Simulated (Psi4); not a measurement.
# [SiCl3]+ (SMILES Cl[Si+](Cl)Cl) at DSD-PBEP86/aug-cc-pVDZ (density fitting for correlation)

Aim: the vertical singlet–triplet gap of [SiCl3]+ at DSD-PBEP86/aug-cc-pVDZ (density fitting for correlation), from 2 runs. Input form: a Python script.

The calculation is run with Psi4 1.11.

### Step 1. The molecule

[SiCl3]+ has 4 atoms, charge +1, and is taken as a singlet. As SMILES, `Cl[Si+](Cl)Cl`. The shape is that of a PBE0-D4/def2-TZVP optimisation.

Bond lengths: Cl1–Si2 1.947 Å, Si2–Cl3 1.947 Å, Si2–Cl4 1.947 Å. Angles: Cl1–Si2–Cl3 120.0°, Cl1–Si2–Cl4 120.0°, Cl3–Si2–Cl4 120.0°.

### Step 2. A single-point energy at DSD-PBEP86/aug-cc-pVDZ (density fitting for correlation)

cl3si.py reads:

```python
import psi4

psi4.set_memory('2200 MB')
psi4.set_num_threads(1)
psi4.set_output_file('cl3si.out', False)

geom = psi4.geometry("""
1 1
Cl    -1.556000    -0.622300     0.990900
Si     0.000000    -0.000100    -0.000100
Cl     1.772000    -0.669600     0.449500
Cl    -0.216000     1.292000    -1.440300
symmetry c1
""")

psi4.set_options({
    'puream': True,
    'e_convergence': 1e-09,
    'd_convergence': 1e-08,
    'scf_type': 'pk',
    'dft_radial_points': 99,
    'dft_spherical_points': 590,
    'num_frozen_docc': 20,
})

E = psi4.energy('dsd-pbep86/aug-cc-pVDZ')
print(f'total energy {E:.8f} hartree = {E * 27.211386:.5f} eV')
for k, v in sorted(psi4.core.scalar_variables().items()):
    print(f'{k:45s} {v:18.10f}')
```

Run with:

```sh
$ python cl3si.py
```

cl3si.out:

```text
Psi4 1.11 release

   => Loading Basis Set <=

    Name: AUG-CC-PVDZ
    Role: ORBITAL
    Keyword: BASIS

         ---------------------------------------------------------
                                   SCF
                              RKS Reference
                        1 Threads,   2098 MiB Core
         ---------------------------------------------------------

  ==> Geometry <==

    Molecular point group: c1
    Full point group: C1

    Geometry (in Angstrom), charge = 1, multiplicity = 1:

       Center              X                  Y                   Z               Mass
    ------------   -----------------  -----------------  -----------------  -----------------
         CL          -1.556000000000    -0.622305261697     0.990894738303    34.968852682000
         SI           0.000000000000    -0.000105261697    -0.000105261697    27.976926534650
         CL           1.772000000000    -0.669605261697     0.449494738303    34.968852682000
         CL          -0.216000000000     1.291994738303    -1.440305261697    34.968852682000

  Running in c1 symmetry.

  Rotational constants: A =      0.08479  B =      0.08479  C =      0.04239 [cm^-1]
  Rotational constants: A =   2542.00612  B =   2541.86940  C =   1270.96888 [MHz]
  Nuclear repulsion =  330.127150927455659

  Charge       = 1
  Multiplicity = 1
  Electrons    = 64
  Nalpha       = 32
  Nbeta        = 32

  ==> Algorithm <==

  SCF Algorithm Type is PK.
  DIIS enabled.
  MOM disabled.
  Fractional occupation disabled.
  Guess Type is SAD.
  Energy threshold   = 1.00e-09
  Density threshold  = 1.00e-08
  Integral threshold = 1.00e-12

  ==> Primary Basis <==

  Basis Set: AUG-CC-PVDZ
    Blend: AUG-CC-PVDZ
    Number of shells: 44
    Number of basis functions: 108
    Number of Cartesian functions: 116
    Spherical Harmonics?: true
    Max angular momentum: 2

  ==> DFT Potential <==

   => LibXC <=

    Version 7.1.2

   => Composite Functional: DSD-PBEP86 <=

    DSD-PBEP86 SCS Double Hybrid XC Functional (not dispersion corrected)

    Deriv               =              1
    GGA                 =           TRUE
    Meta                =          FALSE

    Exchange Hybrid     =           TRUE
    MP2 Hybrid          =           TRUE

   => Exchange Functionals <=

    0.2800     XC_GGA_X_PBE

   => Exact (HF) Exchange <=

    0.7200               HF

   => Correlation Functionals <=

    0.4400     XC_GGA_C_P86

   => MP2 Correlation <=

    MP2 SCS Hybrid      =           TRUE
    MP2 OS Alpha        =       0.510000
    MP2 SS Alpha        =       0.360000

   => LibXC Density Thresholds  <==

    XC_GGA_C_P86:  1.00E-15
    XC_GGA_X_PBE:  1.00E-15

   => Molecular Quadrature <=

    Radial Scheme          =       TREUTLER
    Pruning Scheme         =           NONE
    Nuclear Scheme         =       TREUTLER

    Blocking Scheme        =         OCTREE
    BS radius alpha        =              1
    Pruning alpha          =              1
    Radial Points          =             99
    Spherical Points       =            590
    Total Points           =         226903
    Total Blocks           =           1845
    Max Points             =            256
    Max Functions          =            108
    Weights Tolerance      =       1.00E-15

  ==> Integral Setup <==

  Using in-core PK algorithm.
   Calculation information:
      Number of atoms:                   4
      Number of AO shells:              44
      Number of primitives:            212
      Number of atomic orbitals:       116
      Number of basis functions:       108

      Integral cutoff                 1.00e-12
      Number of threads:                 1

  Performing in-core PK
  Using 34650882 doubles for integral storage.
  We computed 480045 shell quartets total.
  Whereas there are 490545 unique shell quartets.

  ==> DiskJK: Disk-Based J/K Matrices <==

    J tasked:                  Yes
    K tasked:                  Yes
    wK tasked:                  No
    Memory [MiB]:             1037
    Schwarz Cutoff:          1E-12

  Cached 50.0% of DFT collocation blocks in 0.316 [GiB].

  Minimum eigenvalue in the overlap matrix is 1.3559545609E-03.
  Reciprocal condition number of the overlap matrix is 2.2026661590E-04.
    Using symmetric orthogonalization.

  ==> Pre-Iterations <==

  SCF Guess: Superposition of Atomic Densities via on-the-fly atomic UHF (no occupation information).

   -------------------------
    Irrep   Nso     Nmo
   -------------------------
     A        108     108
   -------------------------
    Total     108     108
   -------------------------

  ==> Iterations <==

                        Total Energy        Delta E     RMS |[F,P]|

   @RKS iter SAD: -1668.84034194200444   -1.66884e+03   0.00000e+00
   @RKS iter   1: -1668.31870177111705    5.21640e-01   2.23671e-03 DIIS/ADIIS
   @RKS iter   2: -1668.33694256532317   -1.82408e-02   1.74019e-03 DIIS/ADIIS
   @RKS iter   3: -1668.35814113577544   -2.11986e-02   1.73738e-04 DIIS/ADIIS
   @RKS iter   4: -1668.35843271179010   -2.91576e-04   2.96069e-05 DIIS
   @RKS iter   5: -1668.35844724002482   -1.45282e-05   7.37788e-06 DIIS
   @RKS iter   6: -1668.35844795628600   -7.16261e-07   1.48252e-06 DIIS
   @RKS iter   7: -1668.35844799105507   -3.47691e-08   1.87355e-07 DIIS
   @RKS iter   8: -1668.35844799166989   -6.14818e-10   3.78083e-08 DIIS
   @RKS iter   9: -1668.35844799170513   -3.52429e-11   5.87559e-09 DIIS
  Energy and wave function converged.

  ==> Post-Iterations <==

   Electrons on quadrature grid:
      Ntotal   =   64.0000001508 ; deviation = 1.508e-07

    Orbital Energies [Eh]
    ---------------------

    Doubly Occupied:

       1A   -103.942401     2A   -103.942401     3A   -103.942397
       4A    -68.257937     5A    -10.443360     6A    -10.443359
       7A    -10.443356     8A     -8.008170     9A     -8.008169
      10A     -8.008166    11A     -8.003769    12A     -8.003768
      13A     -8.003765    14A     -8.002954    15A     -8.002953
      16A     -8.002950    17A     -6.230097    18A     -4.421986
      19A     -4.419758    20A     -4.419758    21A     -1.309179
      22A     -1.264931    23A     -1.264928    24A     -0.882129
      25A     -0.774015    26A     -0.774012    27A     -0.722618
      28A     -0.685906    29A     -0.685905    30A     -0.671846
      31A     -0.671843    32A     -0.649213

    Virtual:

      33A     -0.232713    34A     -0.205407    35A     -0.101977
      36A     -0.084447    37A     -0.084443    38A     -0.076469
      39A     -0.059547    40A     -0.059544    41A     -0.040333
      42A     -0.011354    43A     -0.011350    44A     -0.010967
      45A     -0.010966    46A      0.007988    47A      0.007990
      48A      0.027834    49A      0.030272    50A      0.032000
      51A      0.032003    52A      0.042981    53A      0.080549
      54A      0.080549    55A      0.083259    56A      0.158108
      57A      0.158110    58A      0.208919    59A      0.208924
      60A      0.214159    61A      0.214161    62A      0.235079
      63A      0.247511    64A      0.271039    65A      0.299379
      66A      0.299385    67A      0.304829    68A      0.325738
      69A      0.328426    70A      0.328429    71A      0.377414
      72A      0.381706    73A      0.381713    74A      0.525174
      75A      0.525179    76A      0.531654    77A      0.537463
      78A      0.537468    79A      0.649899    80A      0.704409
      81A      0.716222    82A      0.716226    83A      0.721856
      84A      0.721864    85A      0.726503    86A      0.805192
      87A      0.836223    88A      0.836224    89A      0.937582
      90A      0.937585    91A      1.109604    92A      1.110009
      93A      1.110014    94A      1.111780    95A      1.128270
      96A      1.128285    97A      1.143536    98A      1.144895
      99A      1.169073   100A      1.169084   101A      1.194443
     102A      1.194445   103A      1.248949   104A      1.248956
     105A      1.256115   106A      1.416538   107A      1.416543
     108A      1.624455

    Final Occupation by Irrep:
              A
    DOCC [    32 ]
    NA   [    32 ]
    NB   [    32 ]

  @RKS Final Energy: -1668.35844799170513

   => Energetics <=

    Nuclear Repulsion Energy =            330.1271509274556593
    One-Electron Energy =               -2949.1652731164640500
    Two-Electron Energy =                 980.5713760154500278
    DFT Exchange-Correlation Energy =     -29.8917018181466538
    Empirical Dispersion Energy =           0.0000000000000000
    VV10 Nonlocal Energy =                  0.0000000000000000
    Total Energy =                      -1668.3584479917051340

Computation Completed

Properties will be evaluated at   0.000000,   0.000000,   0.000000 [a0]

Properties computed using the SCF density matrix

 Multipole Moments:

 ------------------------------------------------------------------------------------
     Multipole            Electronic (a.u.)      Nuclear  (a.u.)        Total (a.u.)
 ------------------------------------------------------------------------------------

 L = 1.  Multiply by 2.5417464519 to convert [e a0] to [Debye]
 Dipole X            :          0.0000164            0.0000000            0.0000164
 Dipole Y            :         -0.0001002           -0.0000794           -0.0001796
 Dipole Z            :         -0.0001131           -0.0000794           -0.0001925
 Magnitude           :                                                    0.0002638

 ------------------------------------------------------------------------------------

	total time  =         27 seconds =       0.45 minutes

   => Loading Basis Set <=

    Name: (AUG-CC-PVDZ AUX)
    Role: RIFIT
    Keyword: DF_BASIS_MP2

	 --------------------------------------------------------
	                          DF-MP2
	      2nd-Order Density-Fitted Moller-Plesset Theory
	              RMP2 Wavefunction,   1 Threads

	 --------------------------------------------------------

   => Auxiliary Basis Set <=

  Basis Set: (AUG-CC-PVDZ AUX)
    Blend: AUG-CC-PVDZ-RI
    Number of shells: 112
    Number of basis functions: 368
    Number of Cartesian functions: 440
    Spherical Harmonics?: true
    Max angular momentum: 3

	 --------------------------------------------------------
	                 NBF =   108, NAUX =   368
	 --------------------------------------------------------
	   CLASS    FOCC     OCC    AOCC    AVIR     VIR    FVIR
	   PAIRS      20      32      12      76      76       0
	 --------------------------------------------------------

	-----------------------------------------------------------
	 ==================> DF-MP2 Energies <====================
	-----------------------------------------------------------
	 Reference Energy          =   -1668.3584479917051340 [Eh]
	 Singles Energy            =      -0.0000000000000000 [Eh]
	 Same-Spin Energy          =      -0.1592310591259274 [Eh]
	 Opposite-Spin Energy      =      -0.4144689690254634 [Eh]
	 Correlation Energy        =      -0.5737000281513909 [Eh]
	 Total Energy              =   -1668.9321480198564132 [Eh]
	-----------------------------------------------------------
	 ================> DF-SCS-MP2 Energies <==================
	-----------------------------------------------------------
	 SCS Same-Spin Scale       =       0.3600000000000000 [-]
	 SCS Opposite-Spin Scale   =       0.5100000000000000 [-]
	 SCS Same-Spin Energy      =      -0.0573231812853339 [Eh]
	 SCS Opposite-Spin Energy  =      -0.2113791742029864 [Eh]
	 SCS Correlation Energy    =      -0.5504397825391986 [Eh]
	 SCS Total Energy          =   -1668.9088877742442492 [Eh]
	-----------------------------------------------------------

    DSD-PBEP86 Energy Summary
    -------------------------
    DFT Reference Energy                  = -1668.3584479917051340
    Scaled MP2 Correlation                =    -0.2687023554883202
    @Final double-hybrid DFT total energy = -1668.6271503471934921

	total time  =          1 seconds =       0.02 minutes
```

Standard output:

```text
total energy -1668.62715035 hartree = -45405.65748 eV
CURRENT ENERGY                                  -1668.6271503472
CURRENT REFERENCE ENERGY                        -1668.3584479917
DD SOLVATION ENERGY                                 0.0000000000
DFT FUNCTIONAL TOTAL ENERGY                     -1668.3584479917
DFT TOTAL ENERGY                                -1668.6271503472
DFT VV10 ENERGY                                     0.0000000000
DFT XC ENERGY                                     -29.8917018181
DOUBLE-HYBRID CORRECTION ENERGY                    -0.2687023555
DSD-PBEP86 DOUBLE-HYBRID CORRECTION ENERGY         -0.2687023555
DSD-PBEP86 TOTAL ENERGY                         -1668.6271503472
GRID ELECTRONS ALPHA                               32.0000000754
GRID ELECTRONS BETA                                32.0000000754
GRID ELECTRONS TOTAL                               64.0000001508
NUCLEAR REPULSION ENERGY                          330.1271509275
ONE-ELECTRON ENERGY                             -2949.1652731165
PCM POLARIZATION ENERGY                             0.0000000000
PE ENERGY                                           0.0000000000
SCF ITERATION ENERGY                            -1668.3584479917
SCF ITERATIONS                                      9.0000000000
SCF TOTAL ENERGY                                -1668.3584479917
TWO-ELECTRON ENERGY                               980.5713760155
XC GRID RADIAL POINTS                              99.0000000000
XC GRID SPHERICAL POINTS                          590.0000000000
XC GRID TOTAL POINTS                           226903.0000000000
```

It took 30 s on 1 thread of AMD EPYC 7R43 (Zen 3), shared host; peak memory 0.87 GiB.

(Part 1 of 2 ends here.)
